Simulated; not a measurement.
# ZnGe2N2: from a guess to a relaxed structure, part 3 of 3

Where does this trial cell of ZnGe2N2 go when cell and atoms are let free?

DFT PBE, scalar-relativistic, plane waves, PAW. The steps go on from the part before.

## 4. Full relaxation

The end of the coarse run is made exact in the group found at a tolerance of 0.06 Å and reduced to its primitive cell.

File input.yaml:

```yaml
crystal:
  lattice:
    - [3.564295578, 0.0, 0.0]
    - [-1.782147789, 3.0867705171, 0.0]
    - [0.0, 0.0, 7.4852027575]
  atoms:
    - { symbol: Zn, position: [0.0, 0.0, 0.7445643786] }
    - { symbol: Ge, position: [0.0, 0.0, 0.4182786417] }
    - { symbol: Ge, position: [0.0, 0.0, 0.077669268] }
    - { symbol: "N", position: [0.3333333333, 0.6666666667, 0.9616100458] }
    - { symbol: "N", position: [0.6666666667, 0.3333333333, 0.9616100458] }
basis:
  ecutwfc: 420
kpoints:
  mp_grid: { grid: [12, 12, 6] }
hamiltonian:
  xc: pbe
scf:
  occupations: { method: gaussian, width: 0.1 }
output:
  forces: true
  stress: true
  eigenvalues: true
relax:
  adjacent_minimum: "off"
  f_tol: 0.01
  max_steps: 80
  cell: { stress_tol: 0.05 }
```

Started as:

```console
$ dft run input.yaml --threads 1 --pin off --max-ram 2048MiB --backend cpu --events-out ev --progress --plain --runs-dir out
```

The log of the run:

```text
Warning: RAYON_NUM_THREADS=1 ignored (pool sized by the plan → 1); use --threads N
Engine: dft, aarch64-unknown-linux-gnu
Pseudopotentials: kind: paw
Pseudopotential: Zn, paw, valence charge 12, recommended cutoff 420 eV (normal), Zn.paw
Pseudopotential: Ge, paw, valence charge 14, recommended cutoff 420 eV (normal), Ge.paw
Pseudopotential: N, paw, valence charge 5, recommended cutoff 420 eV (normal), N.paw
Functional definition: PBE
  parameter kappa = 0.804
  parameter beta = 0.06672455060314922
  exchange = pbe_x(kappa = kappa, mu = beta*pi^2/3)
  correlation = pbe_c(beta = beta)
Crystal: 5 atoms, lattice volume = 82.353 Å³
Basis set: ecut = 420 eV, 1567 PW (Γ), exchange–correlation on 48×48×108 points (8 copies of the dense FFT grid, shifted against one another)
Bands: 30, of which v1, the nominal top of the filled ones, is band 25 counted from 1 (24 counted from 0)
Symmetry: 12 space group operations
Space group: P6mm (ITA 183), of the structure as read, at distance tolerance 4.4e-5 Å
k-points: 76 of 864 (time reversal used)
Non-local potential: Zn, projectors of the file, l = 0: 2, l = 1: 2, l = 2: 3, l = 3: 1
Non-local potential: Ge, projectors of the file, l = 0: 2, l = 1: 2, l = 2: 3, l = 3: 1
Non-local potential: N, projectors of the file, l = 0: 2, l = 1: 2, l = 2: 1
PAW form: soft (Blöchl's): semilocal exchange-correlation on the pseudo side does not see the compensation charge
PAW one-centre angular grid: Zn, 590 points (default); XC on 64 Gauss nodes
PAW one-centre angular grid: Ge, 590 points (default); XC on 64 Gauss nodes
PAW one-centre angular grid: N, 110 points (default); XC on 64 Gauss nodes
Initial density: superposition of atomic densities (neutral atoms: chi_scale 0, normalization atom), corrected by the library's trained network
Initial wavefunctions: pseudopotential atomic-orbital guess
Functional: x = pbe(κ = 0.804, μ = 0.2195149727645171), c = pbe(β = 0.06672455060314922)
SCF iter   1: F=—  HF=-12669.326150 eV  |F-HF|=—  |Δ(HF+E_count)|=         —  Δρ=4.49e-3  dr2=2.79e-2  ethr=1.77e-3  ⟨swp⟩=5.8  Hψ=9496  notcnv=0
preconditioner: auto → Kerker (q_TF=auto, 2.511 Å⁻¹)  [metal: Δε(μ)=0.010 eV  Ē_g=16.131 eV  σ=0.100 eV  W_gap=0.06  n_scr=22 (ndim 8)  ℏωp=28.9 eV  f_vac=0.004  D(μ)=2.81/eV (n_scr^D=22)]
SCF iter   2: F=—  HF=-12669.323049 eV  |F-HF|=—  |Δ(HF+E_count)|=   3.10e-3  Δρ=2.52e-3  dr2=1.20e-2  ethr=5.58e-5  ⟨swp⟩=1.0  Hψ=2888  notcnv=0
SCF iter   3: F=—  HF=-12669.322230 eV  |F-HF|=—  |Δ(HF+E_count)|=   8.18e-4  Δρ=1.40e-3  dr2=2.81e-3  ethr=2.40e-5  ⟨swp⟩=2.2  Hψ=3369  notcnv=0
SCF iter   4: F=—  HF=-12669.321397 eV  |F-HF|=—  |Δ(HF+E_count)|=   8.33e-4  Δρ=5.51e-4  dr2=7.33e-4  ethr=5.62e-6  ⟨swp⟩=2.6  Hψ=4024  notcnv=0
SCF iter   5: F=—  HF=-12669.321373 eV  |F-HF|=—  |Δ(HF+E_count)|=   2.47e-5  Δρ=3.53e-4  dr2=1.03e-4  ethr=1.47e-6  ⟨swp⟩=2.0  Hψ=4144  notcnv=0
SCF iter   6: F=—  HF=-12669.321285 eV  |F-HF|=—  |Δ(HF+E_count)|=   8.79e-5  Δρ=1.40e-4  dr2=2.61e-5  ethr=2.07e-7  ⟨swp⟩=2.0  Hψ=4076  notcnv=0
SCF iter   7: F=—  HF=-12669.321218 eV  |F-HF|=—  |Δ(HF+E_count)|=   6.71e-5  Δρ=5.86e-5  dr2=6.53e-6  ethr=5.22e-8  ⟨swp⟩=2.2  Hψ=4084  notcnv=0
SCF iter   8: F=—  HF=-12669.321217 eV  |F-HF|=—  |Δ(HF+E_count)|=   5.17e-7  Δρ=2.23e-5  dr2=5.37e-7  ethr=1.31e-8  ⟨swp⟩=2.0  Hψ=4147  notcnv=0
SCF iter   9: F=—  HF=-12669.321217 eV  |F-HF|=—  |Δ(HF+E_count)|=   6.94e-9  Δρ=1.23e-5  dr2=1.51e-7  ethr=1.07e-9  ⟨swp⟩=2.0  Hψ=4128  notcnv=0
SCF iter  10: F=-12669.321217 eV  HF=-12669.321217 eV  |F-HF|=1.05e-8  |Δ(HF+E_count)|=   3.10e-8  Δρ=3.86e-6  dr2=2.57e-8  ethr=2.00e-10  ⟨swp⟩=5.6  Hψ=8771  notcnv=0
SCF 1 converged in 10 iterations: F = -12669.321217 eV  dr2 = 2.57e-8
relax step   1: F+E_penalty+E_count = -12669.32121701 eV  Δ(F+E_penalty+E_count) = +0.000e0 eV  max|allowed force component| = 2.995e-1 eV/Å  Δτ_max = 0.0000 Å  P = -0.225 GPa  Ω = 82.353 Å³  (10 SCF iters, dr2 threshold 1.00e-7 eV, accepted)
Crystal: 5 atoms, lattice volume = 81.702 Å³
Basis set: ecut = 420 eV, 1555 PW (Γ), exchange–correlation on 48×48×108 points (8 copies of the dense FFT grid, shifted against one another)
Initial density: handed on by an earlier stage of this run
Initial wavefunctions: those handed on with the density
iter 1 solved again at ethr=6.48e-5 eV; its pass at ethr=3.10e-3 eV (dr2=3.24e-2 eV) is discarded
SCF iter   1: F=—  HF=-12669.335936 eV  |F-HF|=—  |Δ(HF+E_count)|=         —  Δρ=3.42e-3  dr2=3.23e-2  ethr=6.48e-5  ⟨swp⟩=1.0  Hψ=8813  notcnv=0
preconditioner: auto → Kerker (q_TF=auto, 2.514 Å⁻¹)  [metal: Δε(μ)=0.017 eV  Ē_g=16.181 eV  σ=0.100 eV  W_gap=0.09  n_scr=24 (ndim 8)  ℏωp=29.0 eV  f_vac=0.001  D(μ)=2.85/eV (n_scr^D=22)]
SCF iter   2: F=—  HF=-12669.334045 eV  |F-HF|=—  |Δ(HF+E_count)|=   1.89e-3  Δρ=1.71e-3  dr2=1.10e-2  ethr=6.46e-5  ⟨swp⟩=1.0  Hψ=2280  notcnv=0
SCF iter   3: F=—  HF=-12669.333064 eV  |F-HF|=—  |Δ(HF+E_count)|=   9.81e-4  Δρ=5.39e-4  dr2=5.66e-4  ethr=2.21e-5  ⟨swp⟩=1.1  Hψ=2288  notcnv=0
SCF iter   4: F=—  HF=-12669.332979 eV  |F-HF|=—  |Δ(HF+E_count)|=   8.45e-5  Δρ=3.40e-4  dr2=1.42e-4  ethr=1.13e-6  ⟨swp⟩=2.2  Hψ=3278  notcnv=0
SCF iter   5: F=—  HF=-12669.332855 eV  |F-HF|=—  |Δ(HF+E_count)|=   1.24e-4  Δρ=1.05e-4  dr2=1.21e-5  ethr=2.84e-7  ⟨swp⟩=2.0  Hψ=3153  notcnv=0
SCF iter   6: F=—  HF=-12669.332855 eV  |F-HF|=—  |Δ(HF+E_count)|=   8.74e-7  Δρ=4.67e-5  dr2=3.39e-6  ethr=2.42e-8  ⟨swp⟩=2.4  Hψ=4166  notcnv=0
SCF iter   7: F=-12669.332854 eV  HF=-12669.332855 eV  |F-HF|=5.27e-8  |Δ(HF+E_count)|=   1.77e-8  Δρ=2.33e-5  dr2=4.60e-7  ethr=1.00e-9  ⟨swp⟩=3.0  Hψ=9404  notcnv=0
the search or the solves at the SCF's close seem to have found levels that the self-consistency loop had missed (the run counts 1). By its estimate they hold under 1e-12 electrons; where the run keeps them, the occupations were computed again with them
SCF 2 converged in 7 iterations: F = -12669.332854 eV  dr2 = 4.60e-7
relax step   2: F+E_penalty+E_count = -12669.33285446 eV  Δ(F+E_penalty+E_count) = -1.164e-2 eV  max|allowed force component| = 2.454e-1 eV/Å  Δτ_max = 0.0153 Å  P = +0.254 GPa  Ω = 81.702 Å³  energy of the carried Pulay correction = +9.977e-4 eV  (7 SCF iters, dr2 threshold 5.00e-7 eV, accepted)
Crystal: 5 atoms, lattice volume = 81.021 Å³
iter 1 solved again at ethr=3.67e-4 eV; its pass at ethr=3.10e-3 eV (dr2=1.84e-1 eV) is discarded
SCF iter   1: F=—  HF=-12669.371948 eV  |F-HF|=—  |Δ(HF+E_count)|=         —  Δρ=1.20e-2  dr2=1.80e-1  ethr=3.67e-4  ⟨swp⟩=1.0  Hψ=11070  notcnv=0
preconditioner: auto → Kerker (q_TF=auto, 2.517 Å⁻¹)  [metal: Δε(μ)=0.017 eV  Ē_g=16.222 eV  σ=0.100 eV  W_gap=0.10  n_scr=24 (ndim 8)  ℏωp=29.2 eV  f_vac=0.000  D(μ)=2.11/eV (n_scr^D=10)]
SCF iter   2: F=—  HF=-12669.358652 eV  |F-HF|=—  |Δ(HF+E_count)|=   1.33e-2  Δρ=5.79e-3  dr2=5.39e-2  ethr=3.61e-4  ⟨swp⟩=1.0  Hψ=2280  notcnv=0
SCF iter   3: F=—  HF=-12669.353675 eV  |F-HF|=—  |Δ(HF+E_count)|=   4.98e-3  Δρ=1.03e-3  dr2=3.42e-3  ethr=1.08e-4  ⟨swp⟩=1.2  Hψ=2315  notcnv=0
SCF iter   4: F=—  HF=-12669.353391 eV  |F-HF|=—  |Δ(HF+E_count)|=   2.84e-4  Δρ=9.72e-4  dr2=1.05e-3  ethr=6.83e-6  ⟨swp⟩=2.9  Hψ=4645  notcnv=0
SCF iter   5: F=—  HF=-12669.353015 eV  |F-HF|=—  |Δ(HF+E_count)|=   3.76e-4  Δρ=3.41e-4  dr2=1.30e-4  ethr=2.09e-6  ⟨swp⟩=2.0  Hψ=3039  notcnv=0
SCF iter   6: F=—  HF=-12669.352907 eV  |F-HF|=—  |Δ(HF+E_count)|=   1.08e-4  Δρ=1.36e-4  dr2=2.66e-5  ethr=2.60e-7  ⟨swp⟩=2.7  Hψ=4536  notcnv=0
SCF iter   7: F=—  HF=-12669.352905 eV  |F-HF|=—  |Δ(HF+E_count)|=   1.78e-6  Δρ=6.66e-5  dr2=3.96e-6  ethr=5.32e-8  ⟨swp⟩=2.1  Hψ=4065  notcnv=0
SCF iter   8: F=—  HF=-12669.352905 eV  |F-HF|=—  |Δ(HF+E_count)|=   3.22e-7  Δρ=2.68e-5  dr2=5.95e-7  ethr=7.92e-9  ⟨swp⟩=2.0  Hψ=3201  notcnv=0
SCF iter   9: F=-12669.352905 eV  HF=-12669.352905 eV  |F-HF|=3.34e-8  |Δ(HF+E_count)|=   1.23e-7  Δρ=5.01e-6  dr2=6.18e-8  ethr=1.00e-9  ⟨swp⟩=5.5  Hψ=9099  notcnv=0
SCF 3 converged in 9 iterations: F = -12669.352905 eV  dr2 = 6.18e-8
relax step   3: F+E_penalty+E_count = -12669.35290524 eV  Δ(F+E_penalty+E_count) = -2.005e-2 eV  max|allowed force component| = 1.241e-1 eV/Å  Δτ_max = 0.0602 Å  P = +0.394 GPa  Ω = 81.021 Å³  energy of the carried Pulay correction = +2.050e-3 eV  (9 SCF iters, dr2 threshold 5.00e-7 eV, accepted)
[... 11 lines left out ...]
relax step   4: F+E_penalty+E_count = -12669.35428069 eV  Δ(F+E_penalty+E_count) = -1.375e-3 eV  max|allowed force component| = 3.421e-2 eV/Å  Δτ_max = 0.0130 Å  P = +0.177 GPa  Ω = 81.356 Å³  energy of the carried Pulay correction = +1.532e-3 eV  (7 SCF iters, dr2 threshold 5.00e-7 eV, accepted)
[... 11 lines left out ...]
relax step   5: F+E_penalty+E_count = -12669.35401485 eV  Δ(F+E_penalty+E_count) = +2.658e-4 eV  max|allowed force component| = 1.121e-2 eV/Å  Δτ_max = 0.0038 Å  P = -0.079 GPa  Ω = 81.631 Å³  energy of the carried Pulay correction = +1.107e-3 eV  (7 SCF iters, dr2 threshold 1.17e-7 eV, accepted)
[... 10 lines left out ...]
relax step   6: F+E_penalty+E_count = -12669.35415967 eV  Δ(F+E_penalty+E_count) = -1.448e-4 eV  max|allowed force component| = 1.196e-3 eV/Å  Δτ_max = 0.0006 Å  P = +0.001 GPa  Ω = 81.553 Å³  energy of the carried Pulay correction = +1.228e-3 eV  (6 SCF iters, dr2 threshold 2.13e-8 eV, accepted)
[... 12 lines left out ...]
relax step   7: F+E_penalty+E_count = -12669.35422347 eV  Δ(F+E_penalty+E_count) = -6.379e-5 eV  max|allowed force component| = 9.622e-4 eV/Å  Δτ_max = 0.0000 Å  P = -0.009 GPa  Ω = 81.553 Å³  stress off target by 1.07e-1 GPa  SCF on the basis re-selected at this cell (its energy is not comparable with the rows above)  (9 SCF iters)
[... 12 lines left out ...]
relax step   8: F+E_penalty+E_count = -12669.35426599 eV  Δ(F+E_penalty+E_count) = -4.252e-5 eV  max|allowed force component| = 4.773e-3 eV/Å  Δτ_max = 0.0015 Å  P = +0.007 GPa  Ω = 81.537 Å³  energy of the carried Pulay correction = -1.965e-5 eV  (7 SCF iters, dr2 threshold 2.86e-8 eV, accepted)
iter 1 solved again at ethr=4.69e-8 eV; its pass at ethr=3.10e-3 eV (dr2=2.34e-5 eV) is discarded
SCF iter   1: F=—  HF=-12669.354075 eV  |F-HF|=—  |Δ(HF+E_count)|=         —  Δρ=1.84e-4  dr2=5.85e-7  ethr=4.69e-8  ⟨swp⟩=2.9  Hψ=14491  notcnv=0
preconditioner: auto → Kerker (q_TF=auto, 2.515 Å⁻¹)  [metal: Δε(μ)=0.043 eV  Ē_g=16.165 eV  σ=0.100 eV  W_gap=0.23  n_scr=24 (ndim 8)  ℏωp=29.1 eV  f_vac=0.000  D(μ)=1.88/eV (n_scr^D=4)]
SCF iter   2: F=—  HF=-12669.354225 eV  |F-HF|=—  |Δ(HF+E_count)|=   1.51e-4  Δρ=9.31e-5  dr2=1.49e-7  ethr=1.17e-9  ⟨swp⟩=2.0  Hψ=3407  notcnv=0
SCF iter   3: F=—  HF=-12669.354306 eV  |F-HF|=—  |Δ(HF+E_count)|=   8.03e-5  Δρ=5.85e-6  dr2=8.43e-9  ethr=2.99e-10  ⟨swp⟩=2.0  Hψ=3029  notcnv=0
SCF iter   4: F=—  HF=-12669.354306 eV  |F-HF|=—  |Δ(HF+E_count)|=   1.27e-7  Δρ=1.17e-6  dr2=8.88e-10  ethr=1.69e-11  ⟨swp⟩=2.9  Hψ=4396  notcnv=0
SCF iter   5: F=—  HF=-12669.354306 eV  |F-HF|=—  |Δ(HF+E_count)|=   5.38e-9  Δρ=4.62e-7  dr2=4.04e-10  ethr=1.78e-12  ⟨swp⟩=2.2  Hψ=3054  notcnv=0
SCF iter   6: F=—  HF=-12669.354306 eV  |F-HF|=—  |Δ(HF+E_count)|=  8.73e-11  Δρ=2.48e-7  dr2=1.45e-10  ethr=1.00e-12  ⟨swp⟩=2.7  Hψ=4213  notcnv=0
SCF iter   7: F=-12669.354306 eV  HF=-12669.354306 eV  |F-HF|=2.91e-11  |Δ(HF+E_count)|=  3.64e-12  Δρ=1.41e-7  dr2=3.87e-11  ethr=1.00e-12  ⟨swp⟩=3.0  Hψ=7969  notcnv=0
SCF 9 converged in 7 iterations: F = -12669.354306 eV  dr2 = 3.87e-11
relax step   9: F+E_penalty+E_count = -12669.35430590 eV  Δ(F+E_penalty+E_count) = -3.991e-5 eV  max|allowed force component| = 4.787e-3 eV/Å  Δτ_max = 0.0000 Å  P = +0.007 GPa  Ω = 81.537 Å³  stress off target by 3.91e-2 GPa  SCF on the basis re-selected at this cell (its energy is not comparable with the rows above)  (7 SCF iters)
basis re-selected at this cell: Δ(F+E_penalty+E_count) = -3.991e-5 eV, ΔP = +0.000 GPa vs the last step (what re-selecting the basis moved, of the pressure what is left beyond the Pulay correction that the steps carried, after the strain that the cell walked since its last selection, with what the two solves' SCF thresholds leave and, on support functions, any second-order correction that the steps lacked; it is no measure of the basis error at this ecutwfc). This SCF's stress stands 3.91e-2 GPa from its target on what of the cell is left free (relax.cell.stress_tol is 5.00e-2 GPa) and its largest allowed force component is 4.79e-3 eV/Å (relax.f_tol is 1.00e-2 eV/Å): within both
SCF converged after 7 iterations
Free energy (F): -12669.354306 eV
Harris-Foulkes:  -12669.354306 eV  (|F-HF|=2.91e-11)
Internal energy: -12669.344918 eV  (E = F + TS)
E sigma→0 (E₀):  -12669.349612 eV
Entropy (-TS):   -0.009388 eV (-1.878 meV/atom)
Fermi energy:    8.086084 eV
--- Per-component energies (eV) ---
  E_band       = -296.268753
  E_kinetic    = 596.817766
  E_local      = -7282.592817  (includes V_loc(G=0)·N_el)
  E_nonlocal   = 1541.582326
  E_hartree    = 3111.967698
  E_xc         = -403.230720
  E_vxc        = -326.638226  (∫ρ·V_xc dr)
  E_paw        = -6114.826057  (= ΣΔE_a)
  E_vpaw       = -1049.373802  (= ΣTr[D̂ρ^β])
  E_aug_tail   = 0.000374  (compensation charges beyond the density's cutoff)
  E_ewald      = -4119.063489
  E_smearing   = -0.009388  (= −TS)
  E_closure    = 0.000000  (closes the sum)
  Σ components = -12669.354306   (vs F -12669.354306, Δ=0.00e0)
--- Forces (eV/Å), atoms counted from 1 ---
  atom   1  Zn     0.00000000     0.00000000    -0.00478792
  atom   2  Ge    -0.00000000    -0.00000000     0.00353937
  atom   3  Ge     0.00000000     0.00000000    -0.00328470
  atom   4  N      0.00000000     0.00000000     0.00226516
  atom   5  N     -0.00000000    -0.00000000     0.00226516
  max |Σ_I F_I| component: 2.94e-6 eV/Å
--- Stress (GPa, compression-positive) ---
       -0.009184       0.000000      -0.000000
        0.000000      -0.009184       0.000000
       -0.000000       0.000000       0.039081
  P = ⅓ Tr σ = 0.0069 GPa (0.069 kbar)
--- Band table (eV; the first three rows and the last of 76) ---
  k-point 0: bands = ["-17.1220", "-17.1086", "-17.1086", "-17.0908", "-17.0908", "-16.6971", "-16.6971", "-16.6577", "-16.6489", "-16.6489", "-10.1790", "-1.9204", "-1.8946", "-0.3678", "0.6989", "0.8658", "0.8658", "0.8922", "0.8922", "3.4155", "3.4155", "4.8745", "5.2786", "6.5203", "6.5203", "8.2461", "9.9318", "12.1815", "12.1815", "12.8723"]
  k-point 1: bands = ["-17.1219", "-17.1086", "-17.1086", "-17.0908", "-17.0908", "-16.6971", "-16.6971", "-16.6578", "-16.6489", "-16.6489", "-10.1787", "-1.9874", "-1.8947", "-0.2592", "0.7890", "0.8658", "0.8658", "0.8920", "0.8920", "3.4152", "3.4152", "4.0359", "6.1114", "6.5232", "6.5232", "8.2449", "9.7400", "12.1327", "12.1327", "13.0496"]
  k-point 2: bands = ["-17.1217", "-17.1086", "-17.1086", "-17.0908", "-17.0908", "-16.6971", "-16.6971", "-16.6581", "-16.6489", "-16.6489", "-10.1783", "-2.1004", "-1.8947", "-0.0901", "0.8658", "0.8658", "0.8917", "0.8917", "1.0848", "3.1348", "3.4152", "3.4152", "6.5291", "6.5291", "6.9900", "8.2444", "9.3017", "12.0430", "12.0430", "13.4126"]
  k-point 75: bands = ["-17.1132", "-17.1132", "-17.1054", "-17.0948", "-17.0948", "-16.6878", "-16.6878", "-16.6545", "-16.6545", "-16.6469", "-6.8019", "-6.8019", "-2.5313", "0.0635", "0.8946", "0.8946", "0.9880", "0.9880", "1.3891", "4.3371", "4.3371", "4.4997", "6.6790", "6.6790", "7.0460", "7.0460", "7.2693", "10.0017", "10.8497", "10.8497"]
--- Relaxed structure (7 steps of the walk, 7 accepted, 2 SCFs on fresh bases) ---
  F+E_penalty+E_count = -12669.35430590 eV   max|allowed force component| = 4.787e-3 eV/Å   (the final SCF, on the basis selected at the relaxed cell)
  cell:  # Å, volume = 81.5366 Å³
    - [3.5101556795357127, 1.6829932712417226e-33, 2.4193028274099765e-33]
    - [-1.7550778397678564, 3.0398839897161563, -1.3007460966608386e-33]
    - [5.080659501659138e-33, -2.208982392025712e-34, 7.641333195129719]
  atoms:
    - { symbol: Zn, position: [1.234393205469968e-35, -1.5182306249676546e-34, 0.7496237322001149] }
    - { symbol: Ge, position: [1.9738326671159105e-34, 5.615373544400914e-35, 0.42684476106294794] }
    - { symbol: Ge, position: [-2.734241134125393e-34, -1.8301958218788165e-34, 0.08657776841316543] }
    - { symbol: N, position: [0.3333333333333333, 0.6666666666666667, 0.9503430591118857] }
    - { symbol: N, position: [0.6666666666666666, 0.33333333333333326, 0.9503430591118857] }
```

Wall time 3.1 min (1 thread of Arm Neoverse V2, shared host); peak memory 0.5 GiB.

The steps of the relaxation:

```
step  energy from step 1 (eV/cell)  largest force component (eV/Å)  pressure (GPa)  volume (Å³)
   1                        0.0000                          0.2995           -0.23        82.35
   2                       -0.0116                          0.2454            0.25        81.70
   3                       -0.0317                          0.1241            0.39        81.02
   4                       -0.0331                          0.0342            0.18        81.36
   5                       -0.0328                          0.0112           -0.08        81.63
   6                       -0.0329                          0.0012            0.00        81.55
   7                       -0.0330                          0.0010           -0.01        81.55
   8                       -0.0330                          0.0048            0.01        81.54
   9                       -0.0331                          0.0048            0.01        81.54
```

Step 1 is the start. Steps 7, 9 each repeat the geometry before them on a plane-wave basis chosen anew, so the energy can jump there without any move.

|  | before | after | change |
| --- | --- | --- | --- |
| a (Å) | 3.564 | 3.510 | -1.5 % |
| b (Å) | 3.564 | 3.510 | -1.5 % |
| c (Å) | 7.485 | 7.641 | +2.1 % |
| volume (Å³/atom) | 16.47 | 16.31 | -1.0 % |
| shortest distance (Å) | 2.058 | 2.027 | -1.5 % |
| space group (0.01 Å) | P6mm | P6mm | same |

The run keeps the 12 symmetry operations of the start, so it could not have lowered the symmetry.

## 5. Variant: preconditioner ldos

File input.yaml:

```yaml
crystal:
  lattice:
    - [3.5101556795, 0.0, 0.0]
    - [-1.7550778398, 3.0398839897, 0.0]
    - [0.0, 0.0, 7.6413331951]
  atoms:
    - { symbol: Zn, position: [0.0, 0.0, 0.7496237322] }
    - { symbol: Ge, position: [0.0, 0.0, 0.4268447611] }
    - { symbol: Ge, position: [0.0, 0.0, 0.0865777684] }
    - { symbol: "N", position: [0.3333333333, 0.6666666667, 0.9503430591] }
    - { symbol: "N", position: [0.6666666667, 0.3333333333, 0.9503430591] }
basis:
  ecutwfc: 420
kpoints:
  mp_grid: { grid: [12, 12, 6] }
hamiltonian:
  xc: pbe
scf:
  occupations: { method: gaussian, width: 0.1 }
  mixing: { preconditioner: ldos }
output:
  forces: true
  eigenvalues: true
  stress: true
```

Started as:

```console
$ dft run input.yaml --threads 1 --pin off --max-ram 2048MiB --backend cpu --events-out ev --progress --plain --runs-dir out
```

The log of the run, cut to the lines that bear on the results:

```text
Warning: RAYON_NUM_THREADS=1 ignored (pool sized by the plan → 1); use --threads N
[...]
[... 5 set-up lines as earlier in the session ...]
[...]
Crystal: 5 atoms, lattice volume = 81.537 Å³
[...]
  atom   2  Ge     0.00000000    -0.00000000     0.00351453
  atom   3  Ge     0.00000000     0.00000000    -0.00327839
  atom   4  N      0.00000000     0.00000000     0.00229049
  atom   5  N     -0.00000000    -0.00000000     0.00229049
[...]
--- Stress (GPa, compression-positive) ---
       -0.009234       0.000000      -0.000000
        0.000000      -0.009234       0.000000
       -0.000000       0.000000       0.039245
  P = ⅓ Tr σ = 0.0069 GPa (0.069 kbar)
--- Band table (eV; the first three rows and the last of 76) ---
[...]
```

Run time: 16 s. Hardware: 1 thread of Arm Neoverse V2, shared host; peak memory 0.47 GiB.

| run | ending | energy change | pressure (GPa) | gap (eV) | force (eV/Å) | cycles | time |
| --- | --- | --- | --- | --- | --- | --- | --- |
| step 4 | converged | 0 | 0.0 | 0.00 | 0.00 | - | 3.1 min |
| variant | converged | 0.0 meV/atom | 0.0 | 0.00 | 0.00 | 7 | 16 s |

Same state: the changed mixing leaves the energy within 0.5 meV/atom.

## 6. Results

What follows sums up all 3 parts. Changes of volume or cell count from the first structure of part 1.

| quantity | value |
| --- | --- |
| symmetry at the end (tolerance 0.05 Å) | space group P6mm (No. 183) |
| conventional cell | a = 3.510 Å, b = 3.510 Å, c = 7.641 Å, α = 90.00°, β = 90.00°, γ = 120.00° |
| volume | 16.31 Å³/atom |
| energy over the elements (uncorrected; H, N, O, F and Cl as molecules) | +1.53 eV/atom |
| gap on the mesh | none (metal) |

The space group P6mm (No. 183) is kept, and the volume per atom grows by 2.8 % from the first guess. The formation energy is positive, so the separate elements lie lower. No finished test with a distortion of lower symmetry is shown, so the end may be a saddle point.
